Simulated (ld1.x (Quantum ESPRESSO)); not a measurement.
# Pseudopotential generation for europium: ultrasoft, PBE, part 2 of 2

Task: generate the file, and judge it by its errors in other configurations, its logarithmic derivatives, its ghosts and its cutoff.

ld1.x (Quantum ESPRESSO) 7.5; PBE, scalar-relativistic. Step numbers count through all parts.

## Step 3: Testing the new file in other configurations

Eu.test.in

```
 &input
   title='Eu', zed=63., rel=1, dft='PBE', iswitch=2,
   config='[Xe] 4f7 5d0 6s2 6p0'
 /
 &test
   file_pseudo='Eu.UPF', nconf=8,
   configts(1)='4f7 5s2 5p6 5d0 6s2 6p0',
   configts(2)='4f7 5s2 5p6 5d0 6s1 6p0',
   configts(3)='4f7 5s2 5p6 5d0 6s0 6p0',
   configts(4)='4f6 5s2 5p6 5d0 6s0 6p0',
   configts(5)='4f7 5s1 5p6 5d0 6s2 6p0',
   configts(6)='4f5 5s2 5p6 5d0 6s0 6p0',
   configts(7)='4f7 5s2 5p6 5d1 6s0 6p0',
   configts(8)='4f8 5s2 5p6 5d0 6s0 6p0'
 /
```

Launch:

```bash
ld1.x < Eu.test.in > Eu.test.out
```

Eu.test.out, the pseudopotential blocks, each with the warnings that came before it:

```text
     ---------------------- Testing the pseudopotential ----------------------

     Eu
     scalar relativistic calculation

     atomic number is 63.00   valence charge is 17.00
     dft =PBE   lsd =0 sic =0 latt =0  beta=0.20 tr2=1.0E-14
     mesh =1261 r(mesh) = 100.16965 xmin = -7.00 dx = 0.01250

     n l     nl             e AE (Ry)        e PS (Ry)    De AE-PS (Ry)
     4 3     4F   1( 7.00)       -0.19965       -0.19964       -0.00001
     1 0     5S   1( 2.00)       -3.28277       -3.28276       -0.00000
     2 1     5P   1( 6.00)       -1.74730       -1.74729       -0.00000
     3 2     5D   1( 0.00)       -0.11443       -0.11443       -0.00000
     2 0     6S   1( 2.00)       -0.26626       -0.26626       -0.00000
     3 1     6P   1( 0.00)       -0.08792       -0.08791       -0.00000

     eps = 6.2E-15  iter =  8

     Etot =  -21688.134426 Ry,  -10844.067213 Ha, -295082.101416 eV
     Etotps =  -284.336007 Ry,    -142.168003 Ha,   -3868.588448 eV

     Ekin =      63.754904 Ry,      31.877452 Ha,     867.429652 eV
     Encl =    -491.298827 Ry,    -245.649414 Ha,   -6684.461073 eV
     Ehrt =     178.010195 Ry,      89.005097 Ha,    2421.952084 eV
     Ecxc =    -124.354737 Ry,     -62.177368 Ha,   -1691.932384 eV
     (Ecc =     -90.912206 Ry,     -45.456103 Ha,   -1236.923579 eV)
     Epseu=      89.552459 Ry,      44.776229 Ha,    1218.423272 eV

     ---------------------- End of pseudopotential test ----------------------

     ---------------------- Testing the pseudopotential ----------------------

     Eu
     scalar relativistic calculation

     atomic number is 63.00   valence charge is 17.00
     dft =PBE   lsd =0 sic =0 latt =0  beta=0.20 tr2=1.0E-14
     mesh =1261 r(mesh) = 100.16965 xmin = -7.00 dx = 0.01250

     n l     nl             e AE (Ry)        e PS (Ry)    De AE-PS (Ry)
     4 3     4F   1( 7.00)       -0.65419       -0.65743        0.00324
     1 0     5S   1( 2.00)       -3.74202       -3.74462        0.00260
     2 1     5P   1( 6.00)       -2.20537       -2.20793        0.00255
     3 2     5D   1( 0.00)       -0.52385       -0.52518        0.00133
     2 0     6S   1( 1.00)       -0.62670       -0.62718        0.00048
     3 1     6P   1( 0.00)       -0.39243       -0.39327        0.00084

     eps = 6.2E-15  iter = 11

     Etot =  -21687.692061 Ry,  -10843.846031 Ha, -295076.082731 eV
     Etotps =  -283.893158 Ry,    -141.946579 Ha,   -3862.563184 eV
     dEtot_ae =       0.442365 Ry
     dEtot_ps =       0.442849 Ry,   Delta E=      -0.000484 Ry

     Ekin =      62.640682 Ry,      31.320341 Ha,     852.269894 eV
     Encl =    -483.532006 Ry,    -241.766003 Ha,   -6578.788088 eV
     Ehrt =     170.490315 Ry,      85.245157 Ha,    2319.638901 eV
     Ecxc =    -124.083034 Ry,     -62.041517 Ha,   -1688.235684 eV
     (Ecc =     -90.912206 Ry,     -45.456103 Ha,   -1236.923579 eV)
     Epseu=      90.590886 Ry,      45.295443 Ha,    1232.551793 eV

     ---------------------- End of pseudopotential test ----------------------

     ---------------------- Testing the pseudopotential ----------------------

     Eu
     scalar relativistic calculation

     atomic number is 63.00   valence charge is 17.00
     dft =PBE   lsd =0 sic =0 latt =0  beta=0.20 tr2=1.0E-14
     mesh =1261 r(mesh) = 100.16965 xmin = -7.00 dx = 0.01250

     n l     nl             e AE (Ry)        e PS (Ry)    De AE-PS (Ry)
     4 3     4F   1( 7.00)       -1.18690       -1.18858        0.00168
     1 0     5S   1( 2.00)       -4.28010       -4.27826       -0.00184
     2 1     5P   1( 6.00)       -2.73905       -2.73756       -0.00149
     3 2     5D   1( 0.00)       -1.00115       -1.00020       -0.00095
     2 0     6S   1( 0.00)       -1.02646       -1.02376       -0.00270
     3 1     6P   1( 0.00)       -0.72712       -0.72792        0.00080

     eps = 5.0E-15  iter = 14

     Etot =  -21686.866256 Ry,  -10843.433128 Ha, -295064.847080 eV
     Etotps =  -283.067519 Ry,    -141.533760 Ha,   -3851.329798 eV
     dEtot_ae =       1.268170 Ry
     dEtot_ps =       1.268487 Ry,   Delta E=      -0.000317 Ry

     Ekin =      60.271836 Ry,      30.135918 Ha,     820.040098 eV
     Encl =    -474.487774 Ry,    -237.243887 Ha,   -6455.735040 eV
     Ehrt =     162.248637 Ry,      81.124319 Ha,    2207.505169 eV
     Ecxc =    -123.792581 Ry,     -61.896290 Ha,   -1684.283865 eV
     (Ecc =     -90.912206 Ry,     -45.456103 Ha,   -1236.923579 eV)
     Epseu=      92.692363 Ry,      46.346181 Ha,    1261.143840 eV

     ---------------------- End of pseudopotential test ----------------------

     Warning: n=1, l=0 expected 0 nodes, found 1
     Warning: n=4, l=3 expected 0 nodes, found 1
     ---------------------- Testing the pseudopotential ----------------------

     Eu
     scalar relativistic calculation

     atomic number is 63.00   valence charge is 17.00
     dft =PBE   lsd =0 sic =0 latt =0  beta=0.20 tr2=1.0E-14
     mesh =1261 r(mesh) = 100.16965 xmin = -7.00 dx = 0.01250

     n l     nl             e AE (Ry)        e PS (Ry)    De AE-PS (Ry)
     4 3     4F   1( 6.00)       -2.43265       -2.43917        0.00652  !
     1 0     5S   1( 2.00)       -5.35666       -5.36529        0.00864  !
     2 1     5P   1( 6.00)       -3.74331       -3.74422        0.00091
     3 2     5D   1( 0.00)       -1.80639       -1.83576        0.02937  !
     2 0     6S   1( 0.00)       -1.63452       -1.61064       -0.02388  !
     3 1     6P   1( 0.00)       -1.24859       -1.23572       -0.01286  !

     eps = 3.6E-15  iter = 20

     Etot =  -21685.072764 Ry,  -10842.536382 Ha, -295040.445375 eV
     Etotps =  -281.274970 Ry,    -140.637485 Ha,   -3826.940919 eV
     dEtot_ae =       3.061663 Ry
     dEtot_ps =       3.061037 Ry,   Delta E=       0.000626 Ry

     Ekin =      62.407880 Ry,      31.203940 Ha,     849.102466 eV
     Encl =    -451.348865 Ry,    -225.674432 Ha,   -6140.914146 eV
     Ehrt =     145.658236 Ry,      72.829118 Ha,    1981.781265 eV
     Ecxc =    -122.224228 Ry,     -61.112114 Ha,   -1662.945339 eV
     (Ecc =     -90.912206 Ry,     -45.456103 Ha,   -1236.923579 eV)
     Epseu=      84.232007 Ry,      42.116003 Ha,    1146.034834 eV

     ---------------------- End of pseudopotential test ----------------------

     ---------------------- Testing the pseudopotential ----------------------

     Eu
     scalar relativistic calculation

     atomic number is 63.00   valence charge is 17.00
     dft =PBE   lsd =0 sic =0 latt =0  beta=0.20 tr2=1.0E-14
     mesh =1261 r(mesh) = 100.16965 xmin = -7.00 dx = 0.01250

     n l     nl             e AE (Ry)        e PS (Ry)    De AE-PS (Ry)
     4 3     4F   1( 7.00)       -1.07007       -1.11725        0.04718  !
     1 0     5S   1( 1.00)       -4.12721       -4.17315        0.04594  !
     2 1     5P   1( 6.00)       -2.54792       -2.59166        0.04374  !
     3 2     5D   1( 0.00)       -0.73073       -0.76388        0.03314  !
     2 0     6S   1( 2.00)       -0.74035       -0.74252        0.00217
     3 1     6P   1( 0.00)       -0.46494       -0.47758        0.01264  !

     eps = 3.0E-15  iter = 22

     Etot =  -21684.443621 Ry,  -10842.221811 Ha, -295031.885456 eV
     Etotps =  -280.625146 Ry,    -140.312573 Ha,   -3818.099625 eV
     dEtot_ae =       3.690805 Ry
     dEtot_ps =       3.710860 Ry,   Delta E=      -0.020055 Ry

     Ekin =      70.142622 Ry,      35.071311 Ha,     954.338987 eV
     Encl =    -475.238367 Ry,    -237.619184 Ha,   -6465.947384 eV
     Ehrt =     163.945707 Ry,      81.972853 Ha,    2230.594975 eV
     Ecxc =    -123.544741 Ry,     -61.772371 Ha,   -1680.911838 eV
     (Ecc =     -90.912206 Ry,     -45.456103 Ha,   -1236.923579 eV)
     Epseu=      84.069634 Ry,      42.034817 Ha,    1143.825636 eV

     ---------------------- End of pseudopotential test ----------------------
```

3 tests gave no usable energy difference (4f5 5s2 5p6 5d0 6s0 6p0; 4f7 5s2 5p6 5d1 6s0 6p0; 4f8 5s2 5p6 5d0 6s0 6p0); the test run stopped with "negative rho".

The tests as a table, with energies relative to 4f7 5s2 5p6 5d0 6s2 6p0. A star marks tests that logged a warning.

```tsv
valence configuration	charge	ΔE all-electron (eV)	error AE − PS (meV)
4f7 5s2 5p6 5d0 6s1 6p0	+1	6.019	-6.6
4f7 5s2 5p6 5d0 6s0 6p0	+2	17.254	-4.3
4f6 5s2 5p6 5d0 6s0 6p0 *	+3	41.656	+8.5
4f7 5s1 5p6 5d0 6s2 6p0	+1	50.216	-273
```

## Step 4: Logarithmic derivatives

Taken from the files of the generation run. The phase is arctan(r·u′/u) with u = r·R, unwrapped, with energies in Ry. A pole is an energy at which the radial function vanishes at the test radius. The pseudo phase is shifted by a multiple of π to meet the all-electron one at the reference energy. Levels narrower than the energy grid can be missing from the poles. Left out: s, p, d, where the overlap operator is not positive , so their phases aren't trusted. The last column is the largest difference on the grid between −1 and +1 Ry.

| channel | radius (bohr) | reference (Ry) | poles AE | poles PS | window around the reference with phases within 0.05 rad (Ry) | largest difference near zero (rad) |
| --- | --- | --- | --- | --- | --- | --- |
| f | 3.28 | -0.20 | -0.18, 2.82 | -0.18, 2.82 | the whole range | 0.000 |

Phases (rad) along the scan:

| E (Ry) | f AE | f PS |
| --- | --- | --- |
| -5.00 | 1.442 | 1.442 |
| -4.48 | 1.435 | 1.435 |
| -3.96 | 1.427 | 1.427 |
| -3.44 | 1.419 | 1.419 |
| -2.92 | 1.408 | 1.408 |
| -2.40 | 1.394 | 1.394 |
| -1.88 | 1.376 | 1.376 |
| -1.36 | 1.352 | 1.352 |
| -0.84 | 1.313 | 1.313 |
| -0.32 | 1.179 | 1.179 |
| 0.20 | -1.918 | -1.918 |
| 0.72 | -2.152 | -2.152 |
| 1.24 | -3.118 | -3.118 |
| 1.76 | -4.316 | -4.316 |
| 2.28 | -4.593 | -4.593 |
| 2.80 | -4.709 | -4.709 |
| 3.32 | -4.794 | -4.794 |
| 3.84 | -4.894 | -4.894 |
| 4.36 | -5.110 | -5.110 |
| 4.88 | -6.334 | -6.336 |

## Step 5: Plane-wave convergence, by spherical Bessel functions

A separate test, outside the generator: the pseudo-atom's Hamiltonian at the reference potential is diagonalised in spherical Bessel functions j_l(qr) that vanish at 20 bohr, with q² up to the cutoff.

No cutoffs are read. The overlap operator is not positive in s, p, d (lowest eigenvalue -0.254), so the test is not defined there. The ghost test is not conclusive.

## Step 6: Summary of results

What follows sums up all 2 parts.

```
                                                quantity                                                     value
                                                 cutoffs                                            not determined
                                            bound ghosts                                            not determined
                            largest test error (AE − PS)  -273 meV, for 4f7 5s1 5p6 5d0 6s2 6p0 (3 tests unsolved)
largest phase difference near zero energy, channels read                                                 0.000 rad
         lowest eigenvalue of the overlap (Bessel basis)                                                -0.254 (d)
               density cutoff estimated by the generator                                                    589 Ry
```

The overlap operator is not positive definite in s, p, d, so a plane-wave run would break down once the basis is large enough. The worst unpolarised test, 4f7 5s1 5p6 5d0 6s2 6p0, is off by 273 meV on 50.2 eV; by total energies transferability rates as poor. That test lies far up in energy; among those under 40 eV, nearer to bonding, the largest error is 6.6 meV. The test run broke off, so later configurations gave nothing; the verdict rests on few tests. No cutoffs are read. Ghosts could not be judged. Near zero energy the phases of the channels with partial waves that could be evaluated agree within 0.001 rad. All of this concerns the isolated atom, not yet a solid.

Cost: the run behind this took 1.8 s of wall time on one thread of Arm Neoverse V2. The machine was shared with other jobs, which can slow a run.
